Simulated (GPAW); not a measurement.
The system is TiSn.

```xyz
2
Lattice="0.0000 2.8005 2.8005 2.8005 0.0000 2.8005 2.8005 2.8005 0.0000" Properties=species:S:1:pos:R:3 pbc="T T T"
Ti    0.0000    0.0000    0.0000
Sn    2.8005    2.8005    2.8005
```

The cell was built by a generator and needn't be a form met in nature.

| Quantity | Value |
| --- | --- |
| Program | GPAW 26.7.0 |
| Task | relaxation of cell and atoms |
| Functional | PBEsol |
| Potentials or basis | PAW data sets generated in the run's folder for this functional |
| Cutoff | 600 eV |
| Basis | pw |
| k mesh | 8 × 8 × 8 |
| Occupations | fermi-dirac, width 0.05 eV |
| Spin | no spin polarisation |

At the start: pressure -4.0 GPa; volume 21.96 Å³/atom.

Task: How do energy, volume and symmetry change on relaxing?

Result: Over 4 steps the energy falls by 10.8 meV/atom and the volume is 20.96 Å³/atom (-4.6 %); space group Fm-3m (No. 225, to 0.05 Å).

Step by step:
| step | energy change (eV) | largest force (eV/Å) | pressure (GPa) | volume (Å³) |
| --- | --- | --- | --- | --- |
| 1 | 0.0000 | 0.0000 | -3.98 | 43.93 |
| 2 | -0.0101 | 0.0000 | -3.07 | 43.42 |
| 3 | -0.0213 | 0.0000 | 0.19 | 41.83 |
| 4 | -0.0216 | 0.0000 | -0.01 | 41.92 |

Final structure:
```cif
data_structure
_symmetry_space_group_name_H-M 'P 1'
_symmetry_Int_Tables_number 1
_cell_length_a 3.8992
_cell_length_b 3.8992
_cell_length_c 3.8992
_cell_angle_alpha 60.000
_cell_angle_beta 60.000
_cell_angle_gamma 60.000
_cell_volume 41.92
loop_
_atom_site_label
_atom_site_type_symbol
_atom_site_fract_x
_atom_site_fract_y
_atom_site_fract_z
_atom_site_occupancy
Ti1 Ti 0.00000 0.00000 0.00000 1
Sn1 Sn 0.50000 0.50000 0.50000 1
```

Caveat: the real-space grid changes only in steps as the cell moves.

Run time: the PBEsol cell relaxation behind this (2 atoms in its input) took 90 s of wall time on one thread of Arm Neoverse V1. The host was shared with other jobs.
